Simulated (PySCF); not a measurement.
# C7H5S2−: a tour of settings, part 2 of 2

PySCF 2.14.0. Atoms count from 0. Earlier steps stand in the parts before.

### 4 Shielding tensors: B97-2/IGLO-II in cyclohexane

The job: settings as JSON, then the geometry in Å.

```
{"job": {"kind": "nmr", "xc": "B97-2", "basis": "IGLO-II", "solvent": "cyclohexane", "pop": true, "scf": {"aux": "def2-qzvpp-jkfit"}}, "charge": -1, "multiplicity": 1}
C      3.137516     0.422901    -0.588835
C      1.729292     0.201126    -0.318258
C      0.563791     0.003471    -0.086745
C     -0.795566    -0.222267     0.178925
C     -1.787980     0.783500     0.062020
C     -3.036080     0.356736     0.361773
S     -3.054694    -1.324450     0.808637
C     -1.290415    -1.459685     0.580806
S     -0.472640    -2.893621     0.839389
H      3.530643     1.224250     0.043187
H      3.291440     0.698458    -1.635999
H      3.700510    -0.489429    -0.383480
H     -1.556593     1.794696    -0.238886
H     -3.959901     0.903840     0.355302
```

With the program's defaults for keys left out, this is: GIAO B97-2/IGLO-II NMR shielding, non-relativistic, IEF-PCM cyclohexane.

The program printed:

```text
final grid: 128808 points
cycle   1  E = -1066.0512388049  dE =  1.444e+00  |g| = 5.365e-01  |ddm| = 3.898e+00
cycle   2  E = -1066.0468406983  dE =  4.398e-03  |g| = 5.550e-01  |ddm| = 1.675e+00
cycle   3  E = -1066.1279515220  dE = -8.111e-02  |g| = 1.728e-01  |ddm| = 9.313e-01
cycle   4  E = -1066.1341334817  dE = -6.182e-03  |g| = 8.415e-02  |ddm| = 2.058e-01
cycle   5  E = -1066.1356270496  dE = -1.494e-03  |g| = 2.897e-02  |ddm| = 7.705e-02
cycle   6  E = -1066.1358394317  dE = -2.124e-04  |g| = 6.494e-03  |ddm| = 3.501e-02
cycle   7  E = -1066.1358479210  dE = -8.489e-06  |g| = 2.966e-03  |ddm| = 7.144e-03
cycle   8  E = -1066.1358499201  dE = -1.999e-06  |g| = 2.998e-04  |ddm| = 2.447e-03
cycle   9  E = -1066.1358499399  dE = -1.986e-08  |g| = 1.443e-04  |ddm| = 4.840e-04
cycle  10  E = -1066.1358499450  dE = -5.088e-09  |g| = 6.255e-05  |ddm| = 2.086e-04
cycle  11  E = -1066.1358499459  dE = -8.931e-10  |g| = 1.996e-05  |ddm| = 7.237e-05
converged SCF energy = -1066.1358499459

GIAO shielding tensors (ppm)
atom      isotropic    diamagn.    paramagn.     s11        s22        s33       span
  0 C      181.920     244.936     -63.016    174.301    175.485    195.976     21.675
  1 C      104.469     269.578    -165.109     28.708     69.959    214.739    186.030
  2 C      103.701     266.759    -163.059     18.479     19.960    272.663    254.185
  3 C       77.151     251.287    -174.136     10.606     89.954    130.892    120.285
  4 C       59.748     251.067    -191.319    -19.153     60.540    137.859    157.012
  5 C       81.808     253.040    -171.232     10.469     92.113    142.842    132.373
  6 S      261.915    1060.092    -798.177     13.664    380.659    391.421    377.757
  7 C       -1.540     240.067    -241.606    -83.170     -8.150     86.702    169.872
  8 S      457.201    1060.722    -603.521    243.914    409.081    718.607    474.693
  9 H       30.048      29.261       0.786     24.948     28.434     36.761     11.813
 10 H       30.035      29.240       0.795     24.943     28.408     36.755     11.813
 11 H       29.892      29.180       0.712     24.618     28.920     36.136     11.518
 12 H       25.803      31.916      -6.114     23.405     25.979     28.024      4.618
 13 H       26.995      30.561      -3.566     24.431     26.082     30.471      6.040
```

It took 37 s on 1 thread of Arm Neoverse V2, shared host; peak memory 1.2 GiB.

This run: σ C7 -1.5, C4 59.7, C3 77.2, C5 81.8, H12 25.80, H13 26.99 ppm.

### 5 Spin-spin couplings: OPBE/cc-pVDZ

Same as in step 4 but for these lines:

```diff
@@ -1,2 +1,2 @@
-{"job": {"kind": "nmr", "xc": "B97-2", "basis": "IGLO-II", "solvent": "cyclohexane", "pop": true, "scf": {"aux": "def2-qzvpp-jkfit"}}, "charge": -1, "multiplicity": 1}
+{"job": {"kind": "j", "xc": "OPBE", "basis": "cc-pVDZ"}, "charge": -1, "multiplicity": 1}
 C      3.137516     0.422901    -0.588835
```

Method: OPBE/cc-pVDZ indirect spin-spin coupling, non-relativistic, gas phase.

The program printed:

```text
coarse grid: 13952 points
cycle   1  E = -1065.8457014202  dE =  1.367e+00  |g| = 6.180e-01  |ddm| = 8.842e+00
cycle   2  E = -1065.6317805897  dE =  2.139e-01  |g| = 9.944e-01  |ddm| = 4.377e+00
cycle   3  E = -1065.9205144996  dE = -2.887e-01  |g| = 4.449e-01  |ddm| = 2.784e+00
cycle   4  E = -1065.9775486691  dE = -5.703e-02  |g| = 9.572e-02  |ddm| = 7.963e-01
cycle   5  E = -1065.9784270053  dE = -8.783e-04  |g| = 7.390e-02  |ddm| = 2.940e-01
cycle   6  E = -1065.9800281539  dE = -1.601e-03  |g| = 2.604e-02  |ddm| = 1.606e-01
cycle   7  E = -1065.9801980071  dE = -1.699e-04  |g| = 7.474e-03  |ddm| = 5.089e-02
cycle   8  E = -1065.9802135641  dE = -1.556e-05  |g| = 3.204e-03  |ddm| = 1.753e-02
cycle   9  E = -1065.9802162958  dE = -2.732e-06  |g| = 5.342e-04  |ddm| = 5.508e-03
final grid: 128808 points
cycle  10  E = -1065.9934557377  dE = -3.820e-06  |g| = 2.502e-02  |ddm| = 2.757e-01
cycle  11  E = -1065.9926223010  dE =  8.334e-04  |g| = 5.650e-02  |ddm| = 1.586e-01
cycle  12  E = -1065.9936082626  dE = -9.860e-04  |g| = 1.056e-02  |ddm| = 1.188e-01
cycle  13  E = -1065.9936386759  dE = -3.041e-05  |g| = 3.201e-03  |ddm| = 1.984e-02
cycle  14  E = -1065.9936413924  dE = -2.716e-06  |g| = 8.056e-04  |ddm| = 5.676e-03
cycle  15  E = -1065.9936415545  dE = -1.621e-07  |g| = 2.834e-04  |ddm| = 1.998e-03
cycle  16  E = -1065.9936415827  dE = -2.816e-08  |g| = 1.087e-04  |ddm| = 7.532e-04
cycle  17  E = -1065.9936415858  dE = -3.089e-09  |g| = 3.526e-05  |ddm| = 2.063e-04
cycle  18  E = -1065.9936415862  dE = -3.834e-10  |g| = 7.622e-06  |ddm| = 7.842e-05
converged SCF energy = -1065.9936415862

Indirect spin-spin couplings (Hz)
  i      j    bonds     total        FC       PSO       DSO        SD
  0 C    9 H    1    131.571   130.020     0.927     0.624         -
  0 C   10 H    1    131.794   130.247     0.923     0.624         -
  0 C   11 H    1    132.606   131.106     0.878     0.622         -
  1 C    9 H    2    -11.365   -11.235     0.029    -0.159         -
  1 C   10 H    2    -11.417   -11.286     0.028    -0.159         -
  1 C   11 H    2    -11.337   -11.230     0.032    -0.139         -
  1 C   12 H    4     -0.308    -0.206    -0.052    -0.050         -
  1 C   13 H    5      0.227     0.178     0.291    -0.243         -
  2 C    9 H    3      3.779     3.704     0.424    -0.349         -
  2 C   10 H    3      3.756     3.680     0.426    -0.350         -
  2 C   11 H    3      4.032     3.965     0.405    -0.338         -
  2 C   12 H    3      1.625     1.510    -0.027     0.142         -
  2 C   13 H    4      0.747     0.822     0.220    -0.295         -
  3 C    9 H    4     -1.742    -1.693     0.085    -0.135         -
  3 C   10 H    4     -1.743    -1.694     0.086    -0.135         -
  3 C   11 H    4     -1.618    -1.562     0.080    -0.136         -
  3 C   12 H    2      2.299     2.945    -0.496    -0.151         -
  3 C   13 H    3      4.512     4.730     0.222    -0.440         -
  4 C    9 H    5      0.792     0.825     0.034    -0.066         -
  4 C   10 H    5      0.690     0.723     0.038    -0.071         -
  4 C   11 H    5      1.813     1.857     0.110    -0.155         -
  4 C   12 H    1    141.590   140.292     0.228     1.070         -
  4 C   13 H    2      1.641     2.853    -0.797    -0.416         -
  5 C   12 H    2      4.737     5.903    -0.830    -0.337         -
  5 C   13 H    1    152.646   151.411     0.168     1.067         -
  6 S   12 H    3      0.825     1.022    -0.059    -0.138         -
  6 S   13 H    2      5.321     5.922    -0.530    -0.071         -
  7 C    9 H    5      1.530     1.564     0.079    -0.113         -
  7 C   10 H    5      1.452     1.487     0.075    -0.109         -
  7 C   11 H    5      2.177     2.225    -0.007    -0.041         -
  7 C   12 H    3      6.116     6.239     0.264    -0.387         -
  7 C   13 H    3      2.137     2.459     0.108    -0.430         -
  8 S   13 H    4     -0.155    -0.015    -0.031    -0.109         -
  9 H   10 H    2    -12.312   -11.846     2.286    -2.752         -
  9 H   11 H    2    -12.960   -12.493     2.284    -2.751         -
  9 H   13 H    7     -0.231    -0.054     0.341    -0.519         -
 10 H   11 H    2    -12.953   -12.486     2.283    -2.749         -
 10 H   12 H    6     -0.159    -0.141     0.062    -0.080         -
 10 H   13 H    7     -0.252    -0.072     0.346    -0.526         -
 11 H   12 H    6     -0.275    -0.088     0.447    -0.633         -
 12 H   13 H    3      3.362     3.649     0.508    -0.795         -
```

Run time: 28 s. Hardware: 1 thread of Arm Neoverse V2, shared host; peak memory 0.62 GiB.

The basis is not made for couplings: without tight functions at the nuclei these values are rough.


```csv
pair,bonds,J (Hz),Fermi contact (Hz),dihedral (°)
C5–H13,1,152.6,151.4,–
C4–H12,1,141.6,140.3,–
C0–H9,1,132.0,130.5,–
H9–H10,2,-12.7,-12.3,–
C1–H9,2,-11.4,-11.3,–
S6–H13,2,5.3,5.9,–
C5–H12,2,4.7,5.9,–
C3–H12,2,2.3,2.9,–
C4–H13,2,1.6,2.9,–
C7–H12,3,6.1,6.2,180
C3–H13,3,4.5,4.7,-180
C2–H9,3,3.9,3.8,–
H12–H13,3,3.4,3.6,0
C7–H13,3,2.1,2.5,-180
C2–H12,3,1.6,1.5,0
C3–H9,4,-1.7,-1.6,–
```

The spin-dipole term was not solved, so all couplings lack that part.

The response was solved for the nuclei of H alone, so couplings that need other nuclei can be missing.

Quadrupole couplings from the field gradients of the same density:

```
atom  isotope  eQq/h (MHz)     η
  S8      33S        -30.7  0.63
  S6      33S        -25.0  0.93
```

Shifts (PBE0/pcSseg-1, unscaled) and these couplings together give the proton spectrum at 300 MHz below.

1H NMR δ 6.20 (d, J = 3.4 Hz, 1H), 4.98 (d, J = 3.4 Hz, 1H), 2.22 (s, 3H).

### 6 NMR shieldings: LDA/pcSseg-1

Same as in step 5 but for these lines:

```diff
@@ -1,4 +1,4 @@
-{"job": {"kind": "j", "xc": "OPBE", "basis": "cc-pVDZ"}, "charge": -1, "multiplicity": 1}
+{"job": {"kind": "nmr", "xc": "LDA", "basis": "pcSseg-1", "pop": false, "scf": {"max_cycle": 84}}, "charge": -1, "multiplicity": 1}
 C      3.137516     0.422901    -0.588835
-C      1.729292     0.201126    -0.318258
+C     -1.087156    -0.242424     0.222896
 C      0.563791     0.003471    -0.086745
```

Level: GIAO LDA/pcSseg-1 NMR shielding, non-relativistic, gas phase.

The program printed:

```text
final grid: 128808 points
cycle   1  E = -1042.6244415720  dE =  7.830e+00  |g| = 2.578e+00  |ddm| = 2.392e+01
cycle   2  E = -1031.3737485293  dE =  1.125e+01  |g| = 5.428e+00  |ddm| = 1.236e+02
cycle   3  E = -1040.2223840604  dE = -8.849e+00  |g| = 3.301e+00  |ddm| = 8.074e+01
cycle   4  E = -1041.6972111884  dE = -1.475e+00  |g| = 2.146e+00  |ddm| = 8.878e+01
cycle   5  E = -1041.8573987763  dE = -1.602e-01  |g| = 2.369e+00  |ddm| = 1.060e+02
cycle   6  E = -1042.4578271256  dE = -6.004e-01  |g| = 1.835e+00  |ddm| = 2.725e+01
cycle   7  E = -1043.3869861322  dE = -9.292e-01  |g| = 1.105e+00  |ddm| = 1.248e+01
cycle   8  E = -1043.3769275615  dE =  1.006e-02  |g| = 1.163e+00  |ddm| = 1.598e+01
cycle   9  E = -1043.5582880880  dE = -1.814e-01  |g| = 8.090e-01  |ddm| = 7.877e+00
cycle  10  E = -1043.0280219268  dE =  5.303e-01  |g| = 1.371e+00  |ddm| = 1.394e+01
[... 64 cycles left out ...]
cycle  75  E = -1043.7439454171  dE =  2.801e-03  |g| = 6.170e-01  |ddm| = 7.308e+00
cycle  76  E = -1043.6070937416  dE =  1.369e-01  |g| = 7.501e-01  |ddm| = 7.777e+00
cycle  77  E = -1043.6640783214  dE = -5.698e-02  |g| = 6.503e-01  |ddm| = 1.868e+00
cycle  78  E = -1043.6050250061  dE =  5.905e-02  |g| = 8.221e-01  |ddm| = 8.224e+00
cycle  79  E = -1043.6900867378  dE = -8.506e-02  |g| = 7.135e-01  |ddm| = 3.638e+00
cycle  80  E = -1043.5601311290  dE =  1.300e-01  |g| = 8.809e-01  |ddm| = 1.705e+00
cycle  81  E = -1043.7500681712  dE = -1.899e-01  |g| = 5.289e-01  |ddm| = 8.221e+00
cycle  82  E = -1043.1293051756  dE =  6.208e-01  |g| = 1.424e+00  |ddm| = 1.677e+01
cycle  83  E = -1043.5739291243  dE = -4.446e-01  |g| = 8.932e-01  |ddm| = 1.609e+01
cycle  84  E = -1043.8311044830  dE = -2.572e-01  |g| = 3.292e-01  |ddm| = 4.103e+00
SCF not converged, last energy = -1043.8311044830
```

Wall time 97 s (1 thread of Arm Neoverse V2, shared host); peak memory 0.63 GiB.

Diagnosis: After 84 cycles the gradient is still 3.3e-01, on a distorted geometry. Numbers printed on the way are no properties of the molecule.

### 7 Side by side: NMR shifts

Isotropic shieldings (ppm) of some atoms, chosen among heavy atoms and hydrogens apart, means over like atoms, with basis size and wall time:

```
                         run     C7    C4     C2    H12     H9   S6   S8  functions  time
               PBE0/pcSseg-1  -11.2  54.6   95.1  25.51  29.50  250  406        192  34 s
B97-2/IGLO-II in cyclohexane   -1.5  59.7  103.7  25.80  29.99  262  457        254  37 s
```

### 8 What came out

The summary covers parts 1 to 2.

| quantity | value |
| --- | --- |
| 13C shifts against TMS (PBE0/pcSseg-1) | 198.2, 132.3, 112.7, 107.6, 91.8, 84.1, 7.7 ppm |
| 1H shifts against TMS (PBE0/pcSseg-1, means over atoms taken as alike) | 6.20, 4.98, 2.22 ppm |
| 33S shifts against CS2 (PBE0/pcSseg-1) | 254, 98 ppm |
| lowest singlet (PBE0/def2-SVPD) | 3.52 eV (353 nm), f = 0.001 |
| brightest single state of those computed | state 4, 3.62 eV, f = 0.160 |
| lowest triplet | 2.52 eV |
| largest coupling of the table (OPBE/cc-pVDZ) | 1J(C,H) C5–H13, 152.6 Hz |
| range of the shielding of S8 | 406 to 457 ppm |
| property runs in this session | 5, of which 1 failed and 0 gave unsound results |

In words: Single values in the summary come from the first run of each kind that ended normally (PBE0/pcSseg-1; PBE0/def2-SVPD; OPBE/cc-pVDZ), which need not be the best level. At PBE0/pcSseg-1: Shielding is most anisotropic at S8 (span 522 ppm, paramagnetic term -651 ppm). The lowest singlet, at 3.52 eV, is HOMO→LUMO 0.95 and is weak; of the 6 states computed, the strongest absorption comes from state 4 at 3.62 eV. The lowest triplet lies 0.99 eV below the lowest singlet (triplets in Tamm-Dancoff, singlets in full TDDFT). The lowest singlet lies above −ε(HOMO); no detachment energy was computed, so the anion's states may not be bound. In the run at OPBE/cc-pVDZ, the largest coupling of the table is C5–H13, 152.6 Hz, of which the Fermi-contact term gives 151.4 Hz. In ppm, S8 moves most: its shielding spreads over 51 ppm, from 406 (PBE0/pcSseg-1) to 457 (B97-2/IGLO-II in cyclohexane). Couplings from bases without tight functions are rough. At OPBE/cc-pVDZ the HOMO lies above zero (+0.57 eV), as often for anions in the gas phase: self-interaction error lifts it, or the electron is held by the finite basis alone; counter-ions and solvent are missing.
